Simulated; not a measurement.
# A free layer of SnS2, part 4 of 4

This session takes SnS2 and sets out to relax the free sheet, then repeat the electronic structure at other levels of theory.

unnamed code; DFT PBE+D3(BJ), scalar-relativistic, plane waves, PAW. The steps go on from the part before.

## Step 6: Level of theory: HSE06+D3(BJ)

Contents of input.yaml:

```yaml
crystal:
  lattice:
    - [3.6642553273, 0.0, 0.0]
    - [-1.8321276636, 3.1733381994, 0.0]
    - [0.0, 0.0, 32.0]
  atoms:
    - { symbol: Sn, position: [0.0, 0.0, 0.5] }
    - { symbol: S, position: [0.3333333333, 0.6666666667, 0.5463795881] }
    - { symbol: S, position: [0.6666666667, 0.3333333333, 0.4536204119] }
  periodic: [true, true, false]
basis:
  ecutwfc: 420
kpoints:
  mp_grid: { grid: [6, 6, 1] }
  band_path:
    path:
      - [0, 0, 0]
      - [0.5, 0, 0]
      - [0.3333333333333, 0.3333333333333, 0]
      - [0, 0, 0]
    npoints: 3
hamiltonian:
  xc: hse06
  dispersion: d3bj
scf:
  occupations: { method: gaussian, width: 0.02 }
output:
  forces: true
  stress: true
  eigenvalues: true
  populations: true
  write_density: true
  write_potential: true
  elf: true
  volumetric_format: npy
```

Run with:

```sh
$ dft run input.yaml --threads 1 --pin off --max-ram 3072MiB --backend cpu --events-out ev --progress --plain --runs-dir out
```

What it wrote:

```text
Warning: output.stress: scf.convergence.dr2_threshold = 1e-7 eV (the SCF's general default) is looser than the 3e-10 eV advised for a printed stress (1e-10 eV for each atom of the cell: 3). What an SCF threshold leaves in a stress goes as its square root, and in the free energy as the threshold itself, and one threshold admits the most on a small cell: of the crystals measured, under no hybrid functional and no lock of the moments, on runs that ended without the residual-converged pass, on stresses that held no estimate of that error, the worst erred by over 100 MPa in a component at 1e-7 eV an atom and by under 5 at 1e-10. Set scf.convergence.dr2_threshold to 3e-10 eV or tighter. The threshold is an SCF's pass mark: one that does not reach it within its budget of iterations ends unconverged, or closes short of it on a stop that the run arms, and scf.convergence.dr2_threshold's page says what that costs each kind of run
Warning: output.stress: scf.exx.energy_threshold = 1e-6 eV is looser than the 3e-8 eV advised for a stress under a hybrid functional (1e-8 eV for each atom of the cell: 3). Every SCF of the exchange loop can meet its threshold on dr2 while the loop round them stops early: no threshold on dr2 bounds what that leaves in the stress. Set scf.exx.energy_threshold to 3e-8 eV or tighter. The threshold is the loop's pass mark: a loop that does not reach it within its budget of cycles ends unconverged, and scf.exx.energy_threshold's page has the law
Warning: RAYON_NUM_THREADS=1 ignored (pool sized by the plan → 1); use --threads N
Engine: dft, x86_64-unknown-linux-gnu
Pseudopotentials: kind: paw
Pseudopotential: Sn, paw, valence charge 14, recommended cutoff 420 eV (normal), Sn.paw
Pseudopotential: S, paw, valence charge 6, recommended cutoff 420 eV (normal), S.paw
Functional definition: HSE06
  parameter a = 0.25
  parameter omega = 0.11/bohr
  exchange = pbe_x - a*pbe_x_sr(omega) + a*exact_x_sr(omega)
  correlation = pbe_c
Crystal: 3 atoms, lattice volume = 372.093 Å³
Basis set: ecut = 420 eV, 7235 PW (Γ), exchange–correlation on 50×50×432 points (8 copies of the dense FFT grid, shifted against one another)
Bands: 17, of which v1, the nominal top of the filled ones, is band 13 counted from 1 (12 counted from 0)
Symmetry: 12 space group operations
Space group: P-3m1 (ITA 164), of the structure as read, at distance tolerance 7.2e-5 Å
k-points: 7 of 36
Non-local potential: Sn, projectors of the file, l = 0: 2, l = 1: 2, l = 2: 2, l = 3: 2
Non-local potential: S, projectors of the file, l = 0: 2, l = 1: 2, l = 2: 2
PAW form: soft (Blöchl's): semilocal exchange-correlation on the pseudo side does not see the compensation charge
PAW frozen core: Sn, regenerated for the run's functional, and the local potential with it (the file was generated under x = pbe(κ = 0.804, μ = 0.2195149727645171), c = pbe(β = 0.06672455060314922))
PAW frozen core: S, regenerated for the run's functional, and the local potential with it (the file was generated under x = pbe(κ = 0.804, μ = 0.2195149727645171), c = pbe(β = 0.06672455060314922))
PAW one-centre angular grid: Sn, 590 points (default); XC on 64 Gauss nodes
PAW one-centre angular grid: S, 110 points (default); XC on 64 Gauss nodes
Initial density: superposition of atomic densities (neutral atoms: chi_scale 0, normalization atom), corrected by the library's trained network
Initial wavefunctions: pseudopotential atomic-orbital guess
Functional: x = pbe(κ = 0.804, μ = 0.2195149727645171), c = pbe(β = 0.06672455060314922), warm-up for x = pbe(κ = 0.804, μ = 0.2195149727645171) + 0.25 (exact − pbe) at short range (hse, ω = 0.20786987370883472 Å⁻¹), c = pbe(β = 0.06672455060314922); HSE06 as pw.x's `hse` composes it (authors' and Libxc's form: `xc: wpbeh`)
SCF iter   1: F=—  HF=-7830.247719 eV  |F-HF|=—  |Δ(HF+E_count)|=         —  Δρ=9.25e-4  dr2=5.94e-3  ethr=1.77e-3  ⟨swp⟩=10.0  Hψ=586  notcnv=0
preconditioner: auto → none  [insulator: Δε(μ)=1.555 eV  Ē_g=15.964 eV  σ=0.020 eV  W_gap=1.00  n_scr=16 (ndim 8)  ℏωp=9.8 eV  f_vac=0.786  D(μ)=0.00/eV (n_scr^D=0)]
SCF iter   2: F=—  HF=-7830.249448 eV  |F-HF|=—  |Δ(HF+E_count)|=   1.73e-3  Δρ=4.70e-4  dr2=2.05e-3  ethr=2.28e-5  ⟨swp⟩=6.7  Hψ=468  notcnv=1  defer=8
SCF iter   3: F=—  HF=-7830.249398 eV  |F-HF|=—  |Δ(HF+E_count)|=   5.05e-5  Δρ=1.93e-4  dr2=2.51e-4  ethr=7.89e-6  ⟨swp⟩=5.1  Hψ=328  notcnv=0  defer=1
SCF iter   4: F=-7830.250038 eV  HF=-7830.249759 eV  |F-HF|=2.80e-4  |Δ(HF+E_count)|=   3.61e-4  Δρ=9.96e-5  dr2=3.11e-5  ethr=9.65e-7  ⟨swp⟩=3.4  Hψ=271  notcnv=0  defer=1
SCF 1 stopped early in 4 iterations: F = -7830.250038 eV  dr2 = 3.11e-5
Initial density: handed on by an earlier stage of this run
Initial wavefunctions: those handed on with the density
Functional: x = pbe(κ = 0.804, μ = 0.2195149727645171) + 0.25 (exact − pbe) at short range (hse, ω = 0.20786987370883472 Å⁻¹), c = pbe(β = 0.06672455060314922); HSE06 as pw.x's `hse` composes it (authors' and Libxc's form: `xc: wpbeh`)
Exchange kernel: α = 0.2500, screened, ω = 0.2079 Å⁻¹, Wigner–Seitz truncation, v(0) = 1046.4271 eV·Å³, q-mesh 6×6×1, nearest image of the exchange supercell L = 21.99 Å, pair-density grid 18×18×135, without the augmentation charges, whose exchange is taken in its separable form by FFT convolution over the k-point mesh (sized by the pseudopotential files, 24×24×216 at the most)
Frozen-core exchange: fock
SCF iter   1: F=—  HF=-7835.463279 eV  |F-HF|=—  |Δ(HF+E_count)|=         —  Δρ=2.62e-3  dr2=1.89e-2  ethr=1.20e-6  ⟨swp⟩=12.6  Hψ=723  notcnv=0
preconditioner: auto → none  [insulator: Δε(μ)=2.368 eV  Ē_g=11.298 eV  σ=0.020 eV  W_gap=1.00  n_scr=16 (ndim 8)  ℏωp=7.7 eV  f_vac=0.785  D(μ)=0.00/eV (n_scr^D=0)]
SCF iter   2: F=—  HF=-7835.458887 eV  |F-HF|=—  |Δ(HF+E_count)|=   4.39e-3  Δρ=1.16e-3  dr2=5.37e-3  ethr=1.20e-6  ⟨swp⟩=5.0  Hψ=440  notcnv=0
SCF iter   3: F=—  HF=-7835.458167 eV  |F-HF|=—  |Δ(HF+E_count)|=   7.20e-4  Δρ=4.77e-4  dr2=2.47e-3  ethr=1.20e-6  ⟨swp⟩=4.7  Hψ=414  notcnv=0
SCF iter   4: F=—  HF=-7835.466683 eV  |F-HF|=—  |Δ(HF+E_count)|=   8.52e-3  Δρ=3.78e-4  dr2=4.20e-4  ethr=1.20e-6  ⟨swp⟩=5.0  Hψ=457  notcnv=0  defer=1
iter 5 solved again at ethr=1.37e-8 eV; its pass at ethr=1.20e-6 eV (dr2=3.55e-6 eV) is discarded
SCF iter   5: F=—  HF=-7835.466580 eV  |F-HF|=—  |Δ(HF+E_count)|=   1.03e-4  Δρ=4.21e-5  dr2=2.16e-5  ethr=1.37e-8  ⟨swp⟩=4.0  Hψ=537  notcnv=0
SCF iter   6: F=—  HF=-7835.466758 eV  |F-HF|=—  |Δ(HF+E_count)|=   1.78e-4  Δρ=5.86e-5  dr2=1.92e-5  ethr=1.37e-8  ⟨swp⟩=5.1  Hψ=423  notcnv=0
SCF iter   7: F=-7835.466753 eV  HF=-7835.466753 eV  |F-HF|=6.29e-7  |Δ(HF+E_count)|=   5.43e-6  Δρ=7.76e-6  dr2=3.98e-7  ethr=1.37e-8  ⟨swp⟩=4.1  Hψ=276  notcnv=0
SCF 2 stopped early in 7 iterations: F = -7835.466753 eV  dr2 = 3.98e-7
  Residual-converged pass: ⟨swp⟩=5.6  Hψ=406  notcnv=0  max |occ|·‖R‖ = 6.4e-6 eV (tolerance 6.7e-6 eV)  dr2=3.95e-7  dr2_onsite=6.65e-9  max |Δocc| = 0.0e0
hybrid outer 1: dexx = +1.018e-2 eV, tail = 3.72e-5 eV
Exchange kernel: α = 0.2500, screened, ω = 0.2079 Å⁻¹, Wigner–Seitz truncation, v(0) = 1046.4271 eV·Å³, q-mesh 6×6×1, nearest image of the exchange supercell L = 21.99 Å, pair-density grid 18×18×135, without the augmentation charges, whose exchange is taken in its separable form by FFT convolution over the k-point mesh (sized by the pseudopotential files, 24×24×216 at the most)
Frozen-core exchange: fock
SCF iter   1: F=—  HF=-7835.466570 eV  |F-HF|=—  |Δ(HF+E_count)|=         —  Δρ=7.39e-6  dr2=1.64e-7  ethr=7.15e-7  ⟨swp⟩=6.0  Hψ=300  notcnv=0
preconditioner: auto → none  [insulator: Δε(μ)=2.394 eV  Ē_g=11.305 eV  σ=0.020 eV  W_gap=1.00  n_scr=16 (ndim 8)  ℏωp=7.7 eV  f_vac=0.786  D(μ)=0.00/eV (n_scr^D=0)]
SCF iter   2: F=—  HF=-7835.466571 eV  |F-HF|=—  |Δ(HF+E_count)|=   9.78e-7  Δρ=6.89e-6  dr2=1.60e-7  ethr=5.27e-10  ⟨swp⟩=5.1  Hψ=436  notcnv=0  defer=1
SCF iter   3: F=—  HF=-7835.466571 eV  |F-HF|=—  |Δ(HF+E_count)|=   3.94e-8  Δρ=2.87e-6  dr2=1.60e-8  ethr=5.27e-10  ⟨swp⟩=3.1  Hψ=238  notcnv=0
SCF iter   4: F=—  HF=-7835.466571 eV  |F-HF|=—  |Δ(HF+E_count)|=   5.65e-8  Δρ=7.59e-7  dr2=1.87e-9  ethr=3.36e-11  ⟨swp⟩=5.3  Hψ=388  notcnv=0  defer=4
SCF iter   5: F=-7835.466571 eV  HF=-7835.466571 eV  |F-HF|=4.64e-11  |Δ(HF+E_count)|=  5.35e-10  Δρ=7.13e-8  dr2=9.96e-11  ethr=5.43e-12  ⟨swp⟩=3.1  Hψ=258  notcnv=0  defer=1
SCF 3 converged in 5 iterations: F = -7835.466571 eV  dr2 = 9.96e-11
  Residual-converged pass: ⟨swp⟩=5.0  Hψ=355  notcnv=0  max |occ|·‖R‖ = 5.1e-7 eV (tolerance 5.4e-7 eV)  dr2=9.07e-11  dr2_onsite=8.92e-12  max |Δocc| = 0.0e0
hybrid outer 2: dexx = +3.225e-7 eV, tail = 6.58e-9 eV, Δε = 2.88e-3 eV (about 6.94e-5 eV left of the loop's levels), ΔF = 3.93e-3 eV/Å (tail 4.49e-4)
NSCF: frozen V_eff on 10 k-points
hybrid SCF converged: 2 outer / 12 inner (+4 warm-up), last move |dexx| = 3.23e-7 eV, tail = 6.58e-9 eV
Stability not checked: this state was not tested for a lower state beside it, because the functional holds exact exchange (a hybrid, or Hartree-Fock), whose exchange loop this test does not read (fock_operator; see scf.lower_state_search)
Free energy (F): -7835.466571 eV
Frozen-core exchange: fock
Harris-Foulkes:  -7835.466571 eV  (|F-HF|=4.64e-11)
Internal energy: -7835.466571 eV  (E = F + TS)
E sigma→0 (E₀):  -7835.466571 eV
Fermi energy:    -6.192002 eV
--- Per-component energies (eV) ---
  E_band       = -502.562603
  E_kinetic    = 398.300322
  E_local      = -36338.537283  (includes V_loc(G=0)·N_el)
  E_nonlocal   = 25.898408
  E_hartree    = 18049.162724
  E_xc         = -454.094258
  E_vxc        = -214.801476  (∫ρ·V_xc dr)
  E_exx        = -59.021464  (= α·E_x^exact, valence–valence)
  E_paw        = -5410.610621  (= ΣΔE_a)
  E_vpaw       = -353.705164  (= ΣTr[D̂ρ^β])
  E_aug_tail   = 0.000003  (compensation charges beyond the density's cutoff)
  E_ewald      = 15954.150211
  E_disp       = -0.786790  (pairwise vdW)
  E_core_change = 0.072176  (= ΣΔE_core)
  E_smearing   = -0.000000  (= −TS)
  E_closure    = 0.000001  (closes the sum)
  Σ components = -7835.466571   (vs F -7835.466571, Δ=0.00e0)
--- Forces (eV/Å), atoms counted from 1 ---
  atom   1  Sn     0.00000000     0.00000000     0.00000000
  atom   2  S      0.00000000     0.00000000    -0.47746014
  atom   3  S      0.00000000    -0.00000000     0.47746014
  max |Σ_I F_I| component: 5.55e-17 eV/Å
--- 2D stress c σ (N/m, compression-positive) ---
       -1.917332       0.000000       0.000000
        0.000000      -1.917332       0.000000
        0.000000       0.000000       0.000000
  P = ½ c Tr σ = -1.9173 N/m
--- Band table (eV; the first three rows and the last of 7) ---
  k-point 0: bands = ["-30.1628", "-30.1628", "-30.0936", "-30.0731", "-30.0731", "-22.1770", "-20.3184", "-12.7169", "-8.3961", "-7.9159", "-7.9159", "-7.4821", "-7.4821", "-4.0391", "-2.6031", "-0.8573", "-0.8573"]
  k-point 1: bands = ["-30.1822", "-30.1509", "-30.0859", "-30.0772", "-30.0692", "-21.8507", "-20.0888", "-12.8140", "-9.6662", "-8.6169", "-8.5424", "-8.2471", "-7.3893", "-3.4925", "-1.7139", "-0.7089", "-0.2245"]
  k-point 2: bands = ["-30.2248", "-30.1364", "-30.0998", "-30.0522", "-30.0515", "-20.9726", "-19.6467", "-13.7637", "-11.4335", "-9.6348", "-9.4761", "-8.0311", "-7.5638", "-4.4409", "-1.4482", "-0.1934", "0.4008"]
  k-point 6: bands = ["-30.1915", "-30.1915", "-30.0695", "-30.0695", "-30.0439", "-19.6642", "-19.6642", "-14.7749", "-11.2791", "-11.2791", "-10.8207", "-8.1429", "-8.1429", "-3.7959", "-0.1854", "-0.1854", "1.4343"]
  the weakly bound empty levels are not read free of the cell's end (exact_exchange)
--- Löwdin populations: 3 sites ---
  site symbol       q [e]
     0     Sn     13.1171
     1      S      6.3614
     2      S      6.3614
  spilling = 0.006158 (of n_electrons = 26.000000)
```

Wall time 14 min (1 thread of an x86-64 CPU, shared host); peak memory 2.1 GiB.

Read from this run: gap 2.39 eV; ionisation potential 7.39 eV; electron affinity 4.99 eV.

Site by site:

| atom | Löwdin electrons |
| --- | --- |
| Sn1 | 13.12 |
| S2 | 6.36 |
| S3 | 6.36 |

The Löwdin counts miss 0.16 of the 26 electrons, which the atomic orbitals do not span, so they are no charges.

bands.tsv at the labelled points (eV, zero at the valence-band top; the bands nearest the gap):

```
point  band 10  band 11  band 12  band 13  band 14  band 15  band 16  band 17
    Γ    -0.53    -0.53    -0.09    -0.09     3.35     4.79     6.53     6.53
    M    -2.43    -2.27    -0.62    -0.29     2.39     5.76     7.26     7.41
    K    -3.89    -3.43    -0.75    -0.75     3.59     7.20     7.20     8.82
    Γ    -0.53    -0.53    -0.09    -0.09     3.35     4.79     6.53     6.53
```

Highest filled and lowest empty level along the path:

```
distance (1/Å)  highest filled (eV)  lowest empty (eV)
          0.00                -0.09               3.35
          1.18                -0.57               2.85
          2.32                -0.41               3.99
```

Density in a lattice plane of the grid's cell (edges 3.66 and 32.00 Å, at 0.000 of the third edge), which holds Sn.

Values in e/Å³, 12 rows by 6 columns:
```
 0.00  0.00  0.00  0.00  0.00  0.00
 0.00  0.00  0.00  0.00  0.00  0.00
 0.00  0.00  0.00  0.00  0.00  0.00
 0.00  0.00  0.00  0.00  0.00  0.00
 0.01  0.01  0.04  0.06  0.04  0.01
16.94  3.28  0.24  0.13  0.24  3.28
 0.01  0.01  0.04  0.06  0.04  0.01
 0.00  0.00  0.00  0.00  0.00  0.00
 0.00  0.00  0.00  0.00  0.00  0.00
 0.00  0.00  0.00  0.00  0.00  0.00
 0.00  0.00  0.00  0.00  0.00  0.00
 0.00  0.00  0.00  0.00  0.00  0.00
```
Columns run along the first of these edges and rows up along the second, over one cell in 6 and 12 even steps from the bottom left corner. Atoms in the plane (fractional): Sn at (0.00, 0.50).

ELF in the same plane.

Ten even steps from ' ' (0.00) to '@' (0.75):
```
            
            
            
            
            
            
            
    ..--..  
..::%%@@%%::
  ..::..::..
..::%%@@%%::
    ..--..  
            
            
            
            
            
            
            
            
```
Columns run along the first of these edges and rows up along the second, over one cell in 6 and 20 even steps from the bottom left corner. Atoms in the plane (fractional): Sn at (0.00, 0.50).

Both are smooth fields of the valence electrons: close to the nuclei they are not physical.

The highest ELF values outside the cores: 0.94 beside S, off the lines to its neighbours, 0.9 Å from S; 0.88 on the S–Sn line, 0.8 Å from S.

## Step 7: What came out

The summary covers parts 1 to 4.

```
                   quantity                                                                        value
        sheet: relaxed cell  a = 3.664 Å, b = 3.664 Å, c = 32.000 Å, α = 90.00°, β = 90.00°, γ = 120.00°
sheet: space group (0.01 Å)                                                              P-3m1 (No. 164)
          gap, HSE06+D3(BJ)                                                                      2.39 eV
```
